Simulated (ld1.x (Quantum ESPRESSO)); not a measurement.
# Pseudopotential generation for Pr: PAW, PBE

Task: generate the file, and judge it by its errors in other configurations, its logarithmic derivatives, its ghosts and its cutoff.

Program: ld1.x (Quantum ESPRESSO) 7.5. Reference atom: PBE, scalar-relativistic, spherical and spin-unpolarised. All values are calculated.

1 further run of the same task is left out (it didn't finish).

## 1. Settings

Typed settings, in words:

```
element                 : praseodymium (Pr, Z = 59)
type                    : PAW
frozen core             : [Kr] 4d10
valence charge          : 13
reference configuration : 4f3 5s2 5p6 5d0 6s2 6p0
partial waves           : 5s (bound): rcut 1.90, rcutus 2.02 bohr; 6s (bound): rcut 1.90, rcutus 2.02 bohr; 5p (bound): rcut 2.35, rcutus 2.95 bohr; 6p (bound, empty): rcut 2.35, rcutus 2.95 bohr; 5d (bound, empty): rcut 2.90, rcutus 3.65 bohr; 5d channel at 0.6 Ry: rcut 2.90, rcutus 3.65 bohr; 4f (bound): rcut 1.40, rcutus 1.90 bohr; 4f channel at 1.45 Ry: rcut 1.40, rcutus 1.90 bohr
local potential         : all-electron potential smoothed inside 1.45 bohr (lloc = -2)
core correction         : Bessel-smoothed model core inside 1.20 bohr
augmentation charge     : BESSEL, radius 1.45 bohr
```

The outer shells as boxes (Hund's rule for the drawing; the calculation is spin-unpolarised):

```
[Kr] core
4d [↑↓][↑↓][↑↓][↑↓][↑↓]
4f [↑ ][↑ ][↑ ][  ][  ][  ][  ]
5s [↑↓]
5p [↑↓][↑↓][↑↓]
5d [  ][  ][  ][  ][  ]
6s [↑↓]
6p [  ][  ][  ]
```

## 2. The generation run

Pr.in

```
 &input
   title='Pr', zed=59., rel=1, dft='PBE', iswitch=3,
   config='[Xe] 4f3 5d0 6s2 6p0',
   nld=4, rlderiv=3.95, eminld=-5.0, emaxld=5.0, deld=0.02
 /
 &inputp
   pseudotype=3, lpaw=.true., tm=.true., lloc=-2, rcloc=1.45,
   nlcc=.true., new_core_ps=.true., rcore=1.20,
   which_augfun='BESSEL', rmatch_augfun=1.45,
   file_pseudopw='Pr.UPF', file_wfcaegen='ae.wfc', file_wfcncgen='nc.wfc', file_beta='beta', file_chi='chi', file_wfcusgen='us.wfc'
 /
8
5S  1  0   2.00   0.00  1.90  2.02  0.0
6S  2  0   2.00   0.00  1.90  2.02  0.0
5P  2  1   6.00   0.00  2.35  2.95  0.0
6P  3  1   0.00   0.00  2.35  2.95  0.0
5D  3  2   0.00   0.00  2.90  3.65  0.0
5D  3  2   0.00   0.60  2.90  3.65  0.0
4F  4  3   3.00   0.00  1.40  1.90  0.0
4F  4  3   0.00   1.45  1.40  1.90  0.0
 &test
   configts(1)='4f3 5s2 5p6 5d0 6s2 6p0'
 /
```

Launch:

```sh
$ ld1.x < Pr.in > Pr.out
```

What the program wrote to Pr.out (without the banner and most projector matrices):

```text
     Program LD1 v.7.5
     --------------------------- All-electron run ----------------------------

     Pr
     scalar relativistic calculation

     atomic number is 59.00
     dft =PBE   lsd =0 sic =0 latt =0  beta=0.20 tr2=1.0E-14
     Exchange-correlation= PBE
                           (   1   4   3   4   0   0   0)
     mesh =1255 r(mesh) =  99.23220 a.u. xmin = -7.00 dx = 0.01250
     1 Ry =  13.60569312 eV, c = 137.03599908

     n l     nl                  e(Ry)          e(Ha)          e(eV)
     1 0     1S 1( 2.00)     -3073.5350     -1536.7675    -41817.5742
     2 0     2S 1( 2.00)      -494.4535      -247.2267     -6727.3822
     2 1     2P 1( 6.00)      -442.4011      -221.2006     -6019.1736
     3 0     3S 1( 2.00)      -106.6744       -53.3372     -1451.3792
     3 1     3P 1( 6.00)       -90.1906       -45.0953     -1227.1060
     4 0     4S 1( 2.00)       -21.2035       -10.6018      -288.4886
     4 1     4P 1( 6.00)       -15.8194        -7.9097      -215.2338
     3 2     3D 1(10.00)       -67.0594       -33.5297      -912.3895
     5 0     5S 1( 2.00)        -2.8684        -1.4342       -39.0260
     5 1     5P 1( 6.00)        -1.5782        -0.7891       -21.4720
     4 2     4D 1(10.00)        -8.1219        -4.0610      -110.5042
     4 3     4F 1( 3.00)        -0.0919        -0.0459        -1.2501
     5 2     5D 1( 0.00)        -0.1487        -0.0743        -2.0230
     6 0     6S 1( 2.00)        -0.2544        -0.1272        -3.4616
     6 1     6P 1( 0.00)        -0.0915        -0.0457        -1.2446

     final scf error:  9.3E-15 reached in  35 iterations

     Etot =  -18474.668431 Ry,   -9237.334216 Ha, -251360.669226 eV

     Ekin =   19622.613744 Ry,    9811.306872 Ha,  266979.260866 eV
     Encl =  -44822.601616 Ry,  -22411.300808 Ha, -609842.562557 eV
     Eh   =    7156.830563 Ry,    3578.415282 Ha,   97373.640376 eV
     Exc  =    -431.511122 Ry,    -215.755561 Ha,   -5871.007909 eV

     normalization and overlap integrals

     s(1S/1S) =  1.000000  <r> =   0.0241  <r2> =    0.0008  r(max) =   0.0153
     s(2S/2S) =  1.000000  <r> =   0.1031  <r2> =    0.0125  r(max) =   0.0872
     s(2P/2P) =  1.000000  <r> =   0.0905  <r2> =    0.0100  r(max) =   0.0705
     s(3S/3S) =  1.000000  <r> =   0.2723  <r2> =    0.0847  r(max) =   0.2491
     s(3P/3P) =  1.000000  <r> =   0.2704  <r2> =    0.0848  r(max) =   0.2429
     s(4S/4S) =  1.000000  <r> =   0.6225  <r2> =    0.4371  r(max) =   0.5755
     s(4P/4P) =  1.000000  <r> =   0.6594  <r2> =    0.4944  r(max) =   0.6050
     s(3D/3D) =  1.000000  <r> =   0.2475  <r2> =    0.0722  r(max) =   0.2014
     s(5S/5S) =  1.000000  <r> =   1.5077  <r2> =    2.5567  r(max) =   1.3464
     s(5P/5P) =  1.000000  <r> =   1.7670  <r2> =    3.5489  r(max) =   1.5257
     s(4D/4D) =  1.000000  <r> =   0.7272  <r2> =    0.6138  r(max) =   0.6360
     s(4F/4F) =  1.000001  <r> =   1.2101  <r2> =    2.1622  r(max) =   0.6942
     s(5D/5D) =  1.000000  <r> =   3.3279  <r2> =   13.7383  r(max) =   2.2761
     s(6S/6S) =  1.000000  <r> =   4.4989  <r2> =   22.9516  r(max) =   3.8476
     s(6P/6P) =  1.000000  <r> =   6.1811  <r2> =   43.8095  r(max) =   5.1293

     ------------------------ End of All-electron run ------------------------

     --------------------- Generating PAW atomic setup --------------------

      Generating local potential from pseudized AE potential:
      Matching radius rcloc =   1.4500
      Enforcing V''(0)=0 (lloc=-2)

      Local pseudo, rcloc= 1.451 Estimated cut-off energy=    14.79 Ry

      Computing core charge for nlcc:

       r > 1.20 : true rho core
      Core charge pseudized with two Bessel functions
      Integrated core pseudo-charge :  15.95
      Wfc-us  5S rcutus= 2.009  Estimated cut-off energy=    12.97 Ry
      Wfc-us  6S rcutus= 2.009  Estimated cut-off energy=    23.51 Ry
      Wfc-us  5P rcutus= 2.923  Estimated cut-off energy=    10.09 Ry
      Wfc-us  6P rcutus= 2.923  Estimated cut-off energy=    18.76 Ry
      Wfc-us  5D rcutus= 3.660  Estimated cut-off energy=     8.56 Ry
      Wfc-us  5D rcutus= 3.660  Estimated cut-off energy=    15.30 Ry
      Wfc-us  4F rcutus= 1.911  Estimated cut-off energy=    43.48 Ry
      Wfc-us  4F rcutus= 1.911  Estimated cut-off energy=    37.06 Ry

     Required augmentation: BESSEL   radius:    1.450000
     Suggested rho cutoff for augmentation:  73.40 Ry

     Estimated PAW energy = -507.901509 Ryd

     The PAW screened D coefficients
     9.36574     2.78517     0.00000     0.00000     0.00000     0.00000
     0.00000     0.00000
     2.78517     0.84439     0.00000     0.00000     0.00000     0.00000
     0.00000     0.00000
     0.00000     0.00000     0.56507     1.00707     0.00000     0.00000
     0.00000     0.00000
     0.00000     0.00000     1.00707     0.61971     0.00000     0.00000
     0.00000     0.00000
     0.00000     0.00000     0.00000     0.00000     0.00486     0.21341
     0.00000     0.00000
     0.00000     0.00000     0.00000     0.00000     0.21341     0.20518
     0.00000     0.00000
     0.00000     0.00000     0.00000     0.00000     0.00000     0.00000
    -0.89192    -0.02546
     0.00000     0.00000     0.00000     0.00000     0.00000     0.00000
    -0.02546     0.34294

     The PAW descreened D coefficients (US)
     0.35368     0.07624     0.00000     0.00000     0.00000     0.00000
     0.00000     0.00000
     0.07624     0.01023     0.00000     0.00000     0.00000     0.00000
     0.00000     0.00000
     0.00000     0.00000     3.27619    -0.98336     0.00000     0.00000
     0.00000     0.00000
     0.00000     0.00000    -0.98336    -1.22230     0.00000     0.00000
     0.00000     0.00000
     0.00000     0.00000     0.00000     0.00000     2.46145     0.13150
     0.00000     0.00000
     0.00000     0.00000     0.00000     0.00000     0.13150    -2.38525
     0.00000     0.00000
     0.00000     0.00000     0.00000     0.00000     0.00000     0.00000
     6.70909     4.65649
     0.00000     0.00000     0.00000     0.00000     0.00000     0.00000
     4.65649     3.04272

     ------------------- End of pseudopotential generation -------------------

     [... the all-electron block is printed once more ...]


     Computing logarithmic derivative in   3.96986
     Computing logarithmic derivative in   3.96986
     Computing the partial wave expansion
     R is outside the sphere for l=    0 j= 0.00
     R is outside the sphere for l=    0 j= 0.00
     R is outside the sphere for l=    1 j= 0.00
     R is outside the sphere for l=    1 j= 0.00
     R is outside the sphere for l=    2 j= 0.00
     R is outside the sphere for l=    2 j= 0.00
     R is outside the sphere for l=    3 j= 0.00
     R is outside the sphere for l=    3 j= 0.00

     ---------------------- Testing the pseudopotential ----------------------

     Pr
     scalar relativistic calculation

     atomic number is 59.00   valence charge is 13.00
     dft = SLA  PW   PBX  PBC   lsd =0 sic =0 latt =0  beta=0.20 tr2=1.0E-14
     mesh =1255 r(mesh) =  99.23220 xmin = -7.00 dx = 0.01250

     n l     nl             e AE (Ry)        e PS (Ry)    De AE-PS (Ry)
     4 3     4F   1( 3.00)       -0.09188       -0.09196        0.00008
     1 0     5S   1( 2.00)       -2.86836       -2.86846        0.00010
     2 1     5P   1( 6.00)       -1.57816       -1.57825        0.00008
     3 2     5D   1( 0.00)       -0.14869       -0.14875        0.00006
     2 0     6S   1( 2.00)       -0.25442       -0.25447        0.00005
     3 1     6P   1( 0.00)       -0.09148       -0.09153        0.00005

     eps = 5.0E-15  iter = 12

     Etot =  -18474.668431 Ry,   -9237.334216 Ha, -251360.669226 eV
     Etotps =  -507.901503 Ry,    -253.950752 Ha,   -6910.351992 eV

     Ekin =     180.962228 Ry,      90.481114 Ha,    2462.116537 eV
     Encl =    -339.249194 Ry,    -169.624597 Ha,   -4615.720422 eV
     Ehrt =      81.896555 Ry,      40.948277 Ha,    1114.259389 eV
     Ecxc =    -431.511092 Ry,    -215.755546 Ha,   -5871.007496 eV
     (Ecc =     -39.427847 Ry,     -19.713924 Ha,    -536.443193 eV)

     ---------------------- End of pseudopotential test ----------------------
```

Wall time 2.1 s (1 thread, shared host). This counts the later configuration tests of the new file too.

Partial waves on a coarse radial grid (AE all-electron, PS pseudo):

```tsv
r (bohr)	6p AE	6p PS	4f AE	4f PS
0.182	-0.0694	-0.0248	0.1960	0.0011
0.365	0.0483	-0.0939	0.6350	0.0169
0.548	0.1031	-0.1909	0.8772	0.0727
0.730	0.0260	-0.2925	0.9193	0.1817
0.912	-0.0761	-0.3763	0.8641	0.3272
1.095	-0.1491	-0.4246	0.7764	0.4665
1.277	-0.1812	-0.4277	0.6855	0.5521
1.460	-0.1784	-0.3866	0.6003	0.5648
1.642	-0.1504	-0.3117	0.5242	0.5210
1.825	-0.1061	-0.2168	0.4570	0.4571
2.007	-0.0533	-0.1186	0.3991	0.3991
2.190	0.0032	-0.0278	0.3491	0.3491
2.372	0.0593	0.0486	0.3065	0.3065
2.555	0.1136	0.1115	0.2700	0.2700
2.738	0.1643	0.1642	0.2389	0.2389
2.920	0.2106	0.2106	0.2124	0.2124
3.102	0.2524	0.2524	0.1898	0.1898
3.285	0.2901	0.2901	0.1702	0.1702
3.468	0.3234	0.3234	0.1534	0.1534
3.650	0.3522	0.3522	0.1389	0.1389
3.832	0.3769	0.3769	0.1263	0.1263
4.015	0.3977	0.3977	0.1150	0.1150
4.198	0.4147	0.4147	0.1051	0.1051
4.380	0.4278	0.4278	0.0963	0.0963
4.562	0.4376	0.4376	0.0883	0.0883
4.745	0.4442	0.4442	0.0811	0.0811
```

## 3. Testing the new file in other configurations

Pr.test.in

```
 &input
   title='Pr', zed=59., rel=1, dft='PBE', iswitch=2,
   config='[Xe] 4f3 5d0 6s2 6p0'
 /
 &test
   file_pseudo='Pr.UPF', nconf=8,
   configts(1)='4f3 5s2 5p6 5d0 6s2 6p0',
   configts(2)='4f3 5s2 5p6 5d0 6s1 6p0',
   configts(3)='4f3 5s2 5p6 5d0 6s0 6p0',
   configts(4)='4f2 5s2 5p6 5d0 6s0 6p0',
   configts(5)='4f3 5s2 5p5 5d0 6s2 6p0',
   configts(6)='4f3 5s2 5p6 5d0.5 6s1.5 6p0',
   configts(7)='4f3 5s2 5p6 5d0 6s1 6p1',
   configts(8)='4f4 5s2 5p6 5d0 6s0 6p0'
 /
```

Launch:

```sh
$ ld1.x < Pr.test.in > Pr.test.out
```

Pr.test.out, the pseudopotential blocks:

```text
     ---------------------- Testing the pseudopotential ----------------------

     Pr
     scalar relativistic calculation

     atomic number is 59.00   valence charge is 13.00
     dft =SLA  PW   PBX  PBC   lsd =0 sic =0 latt =0  beta=0.20 tr2=1.0E-14
     mesh =1255 r(mesh) =  99.23220 xmin = -7.00 dx = 0.01250

     n l     nl             e AE (Ry)        e PS (Ry)    De AE-PS (Ry)
     4 3     4F   1( 3.00)       -0.09188       -0.09196        0.00008
     1 0     5S   1( 2.00)       -2.86836       -2.86846        0.00010
     2 1     5P   1( 6.00)       -1.57816       -1.57825        0.00008
     3 2     5D   1( 0.00)       -0.14869       -0.14875        0.00006
     2 0     6S   1( 2.00)       -0.25442       -0.25447        0.00005
     3 1     6P   1( 0.00)       -0.09148       -0.09153        0.00005

     eps = 5.0E-15  iter = 12

     Etot =  -18474.668431 Ry,   -9237.334216 Ha, -251360.669226 eV
     Etotps =  -507.901503 Ry,    -253.950752 Ha,   -6910.351992 eV

     Ekin =     180.962228 Ry,      90.481114 Ha,    2462.116538 eV
     Encl =    -339.249194 Ry,    -169.624597 Ha,   -4615.720423 eV
     Ehrt =      81.896555 Ry,      40.948277 Ha,    1114.259389 eV
     Ecxc =    -431.511092 Ry,    -215.755546 Ha,   -5871.007496 eV
     (Ecc =     -39.427847 Ry,     -19.713924 Ha,    -536.443193 eV)

     ---------------------- End of pseudopotential test ----------------------

     ---------------------- Testing the pseudopotential ----------------------

     Pr
     scalar relativistic calculation

     atomic number is 59.00   valence charge is 13.00
     dft =SLA  PW   PBX  PBC   lsd =0 sic =0 latt =0  beta=0.20 tr2=1.0E-14
     mesh =1255 r(mesh) =  99.23220 xmin = -7.00 dx = 0.01250

     n l     nl             e AE (Ry)        e PS (Ry)    De AE-PS (Ry)
     4 3     4F   1( 3.00)       -0.51664       -0.51686        0.00021
     1 0     5S   1( 2.00)       -3.29890       -3.29923        0.00033
     2 1     5P   1( 6.00)       -2.00786       -2.00821        0.00035
     3 2     5D   1( 0.00)       -0.53977       -0.54005        0.00029
     2 0     6S   1( 1.00)       -0.59394       -0.59395        0.00001
     3 1     6P   1( 0.00)       -0.38207       -0.38207        0.00000

     eps = 4.2E-15  iter = 12

     Etot =  -18474.247966 Ry,   -9237.123983 Ha, -251354.948500 eV
     Etotps =  -507.480857 Ry,    -253.740428 Ha,   -6904.628806 eV
     dEtot_ae =       0.420466 Ry
     dEtot_ps =       0.420646 Ry,   Delta E=      -0.000181 Ry

     Ekin =     180.635588 Ry,      90.317794 Ha,    2457.672377 eV
     Encl =    -333.448256 Ry,    -166.724128 Ha,   -4536.794641 eV
     Ehrt =      76.588774 Ry,      38.294387 Ha,    1042.043354 eV
     Ecxc =    -431.256963 Ry,    -215.628482 Ha,   -5867.549896 eV
     (Ecc =     -39.427847 Ry,     -19.713924 Ha,    -536.443193 eV)

     ---------------------- End of pseudopotential test ----------------------

     ---------------------- Testing the pseudopotential ----------------------

     Pr
     scalar relativistic calculation

     atomic number is 59.00   valence charge is 13.00
     dft =SLA  PW   PBX  PBC   lsd =0 sic =0 latt =0  beta=0.20 tr2=1.0E-14
     mesh =1255 r(mesh) =  99.23220 xmin = -7.00 dx = 0.01250

     n l     nl             e AE (Ry)        e PS (Ry)    De AE-PS (Ry)
     4 3     4F   1( 3.00)       -1.01718       -1.01614       -0.00104
     1 0     5S   1( 2.00)       -3.80489       -3.80519        0.00030
     2 1     5P   1( 6.00)       -2.50940       -2.50970        0.00030
     3 2     5D   1( 0.00)       -0.99255       -0.99345        0.00090
     2 0     6S   1( 0.00)       -0.96939       -0.96952        0.00013
     3 1     6P   1( 0.00)       -0.69991       -0.70065        0.00074

     eps = 2.8E-15  iter = 12

     Etot =  -18473.466989 Ry,   -9236.733495 Ha, -251344.322773 eV
     Etotps =  -506.699590 Ry,    -253.349795 Ha,   -6893.999123 eV
     dEtot_ae =       1.201442 Ry
     dEtot_ps =       1.201914 Ry,   Delta E=      -0.000472 Ry

     Ekin =     180.021860 Ry,      90.010930 Ha,    2449.322185 eV
     Encl =    -326.531189 Ry,    -163.265595 Ha,   -4442.683158 eV
     Ehrt =      70.801957 Ry,      35.400979 Ha,     963.309705 eV
     Ecxc =    -430.992218 Ry,    -215.496109 Ha,   -5863.947854 eV
     (Ecc =     -39.427847 Ry,     -19.713924 Ha,    -536.443193 eV)

     ---------------------- End of pseudopotential test ----------------------
```

5 tests gave no usable energy difference (4f2 5s2 5p6 5d0 6s0 6p0; 4f3 5s2 5p5 5d0 6s2 6p0; 4f3 5s2 5p6 5d0.5 6s1.5 6p0; 4f3 5s2 5p6 5d0 6s1 6p1; others); the test run stopped with "negative rho".

Excitation and ionisation energies from 4f3 5s2 5p6 5d0 6s2 6p0, with the error of the potential.

```tsv
valence configuration	charge	ΔE all-electron (eV)	error AE − PS (meV)
4f3 5s2 5p6 5d0 6s1 6p0	+1	5.721	-2.5
4f3 5s2 5p6 5d0 6s0 6p0	+2	16.346	-6.4
```

## 4. Scattering by logarithmic derivatives

Taken from the files of the generation run. The phase is arctan(r·u′/u) with u = r·R, unwrapped, with energies in Ry. A pole is an energy at which the radial function vanishes at the test radius. The pseudo phase is shifted by a multiple of π to meet the all-electron one at the reference energy. Levels narrower than the energy grid can be missing from the poles. n/a: a narrow level or a reset projector energy made the automatic matching unsafe. Left out: p, d, where the overlap operator is not positive , so their phases aren't trusted. The last column is the largest difference on the grid between −1 and +1 Ry.

```tsv
channel	radius (bohr)	reference (Ry)	poles AE	poles PS	window around the reference with phases within 0.05 rad (Ry)	largest difference near zero (rad)
s	3.97	-0.25	0.78, 4.87	0.78, 4.12	n/a	n/a
f	3.97	-0.09	-0.07, 1.91	-0.07, 1.92	below 3.1	0.001
```

Phases (rad) along the scan:

```tsv
E (Ry)	f AE	f PS	s AE	s PS
-5.00	1.462	1.462	1.451	1.451
-4.48	1.456	1.456	1.444	1.444
-3.96	1.449	1.449	1.434	1.434
-3.44	1.441	1.441	1.421	1.421
-2.92	1.431	1.431	1.374	1.374
-2.40	1.419	1.419	-1.751	-1.751
-1.88	1.402	1.402	-1.786	-1.786
-1.36	1.379	1.379	-1.845	-1.845
-0.84	1.341	1.341	-1.990	-1.990
-0.32	1.256	1.256	-2.893	-2.893
0.20	-1.947	-1.947	-4.473	-4.473
0.72	-2.637	-2.636	-4.699	-4.699
1.24	-4.379	-4.379	-4.804	-4.805
1.76	-4.670	-4.670	-4.922	-4.928
2.28	-4.800	-4.799	-5.262	-5.321
2.80	-4.987	-4.979	-7.142	-7.296
3.32	-6.482	-6.266	-7.642	-7.691
3.84	-7.627	-7.596	-7.759	-7.805
4.36	-7.771	-7.755	-7.816	-7.917
4.88	-7.836	-7.821	-7.855	-10.792
```

## 5. Plane-wave convergence, by spherical Bessel functions

This step uses the generator's waves and projectors in a separate script. Basis: spherical Bessel functions vanishing at 20 bohr, q² up to the cutoff; potential fixed at the reference.

No cutoffs are read. The overlap operator is not positive in p, d (lowest eigenvalue -0.907), so the test is not defined there. The ghost test is not conclusive.

## 6. Outcome

```
                                                quantity                                                     value
                                                 cutoffs                                            not determined
                                            bound ghosts                                            not determined
                            largest test error (AE − PS)  -6.4 meV, for 4f3 5s2 5p6 5d0 6s0 6p0 (5 tests unsolved)
largest phase difference near zero energy, channels read                                                 0.001 rad
         lowest eigenvalue of the overlap (Bessel basis)                                                -0.907 (d)
```

What this shows: The overlap operator is not positive definite in p, d, so a plane-wave run would break down once the basis is large enough. By total energies transferability is good where solved: the largest error is 6.4 meV on 16.3 eV, for 4f3 5s2 5p6 5d0 6s0 6p0. The test run broke off, so later configurations gave nothing; the verdict rests on few tests. No cutoffs are read. Ghosts could not be judged. Near zero energy the phases of the channels with partial waves that could be evaluated agree within 0.001 rad. These are tests on the free atom; a crystal test is still owed.
